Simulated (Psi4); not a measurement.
# UPBE/def2-SVP (sweep point 8) run of CoF2 (SMILES [F][Co][F])

What is the vertical quartet–doublet gap of CoF2 at UPBE/def2-SVP (sweep point 8)? Input form: a Python script.

The results are computed with Psi4 1.11.

4 further runs of the same task are left out: 4 set aside as unsound or not needed.

## (1) Starting point

The species is CoF2 (3 atoms), meant as a quartet with charge 0. SMILES: `[F][Co][F]`. Geometry: a GFN2-xTB relaxation, a rough one for these elements and not checked as a minimum.

Bond lengths: Co1–F2 1.616 Å, Co1–F3 1.617 Å. Angles: F2–Co1–F3 180.0°.

## (2) The energy at UPBE/def2-SVP (sweep point 8)

Contents of run.py:

```python
import psi4

psi4.set_memory(1600000000)
psi4.set_num_threads(1)
psi4.set_output_file('output.dat', False)

molecule = psi4.geometry("""
0 4
Co     0.000020     0.000010     0.000070
F     -0.015840    -0.019580     1.616250
F      0.015830     0.019570    -1.616320
symmetry c1
""")

psi4.set_options({
    'basis': 'def2-SVP',
    'reference': 'uks',
    'puream': True,
    'scf_type': 'pk',
    'dft_radial_points': 250,
    'dft_spherical_points': 1202,
    'maxiter': 150,
})

e, wfn = psi4.energy('pbe', molecule=molecule, return_wfn=True)
print(f'total energy {e:.8f} hartree = {e * 27.211386:.5f} eV')
```

Started as:

```sh
$ python run.py
```

output.dat:

```text
[...]
  Running in c1 symmetry.
[...]
  Nuclear repulsion =  172.356981708475871
[...]
  Multiplicity = 4
[...]
  Nalpha       = 24
  Nbeta        = 21
[...]
    Number of basis functions: 59
[...]
   @UKS iter   1: -1575.89129960922537    4.64259e+00   5.70438e-02 DIIS/ADIIS
[...]
   @UKS iter  17: -1581.71838747180436   -3.44039e-09   4.75185e-07 DIIS
[...]
   @S^2 Observed:                3.759934281E+00
[...]
    Orbital Energies [Eh]
    ---------------------
    Alpha Occupied:
       1A   -276.208670     2A    -32.477079     3A    -28.207314
       4A    -28.207312     5A    -28.205618     6A    -24.253579
       7A    -24.253379     8A     -3.703513     9A     -2.433807
      10A     -2.423682    11A     -2.423678    12A     -1.051004
      13A     -1.029107    14A     -0.459771    15A     -0.425827
      16A     -0.425826    17A     -0.365781    18A     -0.364698
      19A     -0.364698    20A     -0.355035    21A     -0.311128
      22A     -0.273081    23A     -0.273080    24A     -0.252543
    Alpha Virtual:
      25A     -0.035941    26A      0.050599    27A      0.050601
[...]
  @UKS Final Energy: -1581.71838747180436
   => Energetics <=
    Nuclear Repulsion Energy =            172.3569817084758711
    One-Electron Energy =               -2536.2100320331273906
    Two-Electron Energy =                 861.9934267695800827
    DFT Exchange-Correlation Energy =     -79.8587639167328689
    Empirical Dispersion Energy =           0.0000000000000000
    VV10 Nonlocal Energy =                  0.0000000000000000
    Total Energy =                      -1581.7183874718043626
[...]
 Multipole Moments:
 ------------------------------------------------------------------------------------
     Multipole            Electronic (a.u.)      Nuclear  (a.u.)        Total (a.u.)
 ------------------------------------------------------------------------------------
 L = 1.  Multiply by 2.5417464519 to convert [e a0] to [Debye]
 Dipole X            :          0.0000174           -0.0000068            0.0000106
 Dipole Y            :          0.0000506           -0.0000197            0.0000308
 Dipole Z            :          0.0004030           -0.0000711            0.0003319
 Magnitude           :                                                    0.0003335
[...]
```

On the terminal:

```text
total energy -1581.71838747 hartree = -43040.74958 eV
```

Run time: 23 s. Hardware: 1 thread of AMD EPYC 9R45 (Zen 5), shared host; peak memory 1.4 GiB.

## (3) The doublet

Contents of calc.py:

```python
import psi4

psi4.set_memory('1600 MB')
psi4.set_num_threads(1)
psi4.set_output_file('run.log', False)

molecule = psi4.geometry("""
0 2
Co     0.000020     0.000010     0.000070
F     -0.015840    -0.019580     1.616250
F      0.015830     0.019570    -1.616320
units angstrom
symmetry c1
""")

psi4.set_options({
    'basis': 'def2-SVP',
    'reference': 'uks',
    'puream': True,
    'scf_type': 'pk',
    'dft_radial_points': 250,
    'dft_spherical_points': 1202,
    'maxiter': 150,
})

e_tot = psi4.energy("pbe")
print(f'pbe energy: {e_tot:.10f} Eh')
```

Started as:

```sh
$ python calc.py
```

run.log:

```text
[...]
  Running in c1 symmetry.
[...]
  Nuclear repulsion =  172.356981708475871
[...]
  Multiplicity = 2
[...]
  Nalpha       = 23
  Nbeta        = 22
[...]
    Number of basis functions: 59
[...]
   @UKS iter   1: -1575.85103516847153    4.68286e+00   5.71936e-02 DIIS/ADIIS
[...]
   @UKS iter  73: -1581.69075129829025    1.78841e-08   5.41084e-07 DIIS
[...]
   @S^2 Observed:                1.748991413E+00
[...]
    Orbital Energies [Eh]
    ---------------------
    Alpha Occupied:
       1A   -276.127019     2A    -32.375543     3A    -28.137049
       4A    -28.096142     5A    -28.094728     6A    -24.235289
       7A    -24.235088     8A     -3.596385     9A     -2.372697
      10A     -2.298260    11A     -2.294979    12A     -1.032598
      13A     -1.011734    14A     -0.428174    15A     -0.389468
      16A     -0.388188    17A     -0.350174    18A     -0.347200
      19A     -0.346719    20A     -0.226964    21A     -0.224571
      22A     -0.202388    23A     -0.201642
    Alpha Virtual:
      24A     -0.193790    25A     -0.007067    26A      0.085775
[...]
  @UKS Final Energy: -1581.69075129829025
   => Energetics <=
    Nuclear Repulsion Energy =            172.3569817084758711
    One-Electron Energy =               -2538.3955272225389308
    Two-Electron Energy =                 864.2833757024650367
    DFT Exchange-Correlation Energy =     -79.9355814866922429
    Empirical Dispersion Energy =           0.0000000000000000
    VV10 Nonlocal Energy =                  0.0000000000000000
    Total Energy =                      -1581.6907512982902517
[...]
 Multipole Moments:
 ------------------------------------------------------------------------------------
     Multipole            Electronic (a.u.)      Nuclear  (a.u.)        Total (a.u.)
 ------------------------------------------------------------------------------------
 L = 1.  Multiply by 2.5417464519 to convert [e a0] to [Debye]
 Dipole X            :          0.0000213           -0.0000068            0.0000145
 Dipole Y            :          0.0000566           -0.0000197            0.0000368
 Dipole Z            :          0.0004755           -0.0000711            0.0004044
 Magnitude           :                                                    0.0004063
[...]
```

On the terminal:

```text
pbe energy: -1581.6907512983 Eh
```

It took 88 s on 1 thread of AMD EPYC 9R45 (Zen 5), shared host; peak memory 1.4 GiB.

## (4) What came out

At UPBE/def2-SVP (sweep point 8):

| quantity | value |
| --- | --- |
| quartet: total energy | -1581.71839 Eh |
| quartet: dipole moment | 0.00 D |
| quartet: HOMO energy (highest over α and β) | -5.84 eV |
| quartet: LUMO energy (lowest over α and β) | -5.81 eV |
| quartet: ⟨S²⟩ | 3.760 |
| doublet: total energy | -1581.69075 Eh |
| doublet: dipole moment | 0.00 D |
| doublet: HOMO energy (highest over α and β) | -4.99 eV |
| doublet: ⟨S²⟩ | 1.749 |
| vertical energy of the doublet above the quartet | 0.752 eV |

**Reading.** At this shape the doublet lies 0.75 eV (17.3 kcal/mol) above the quartet. ⟨S²⟩ (doublet) is 1.75 where a pure doublet has 0.75: the reference is spin-contaminated.
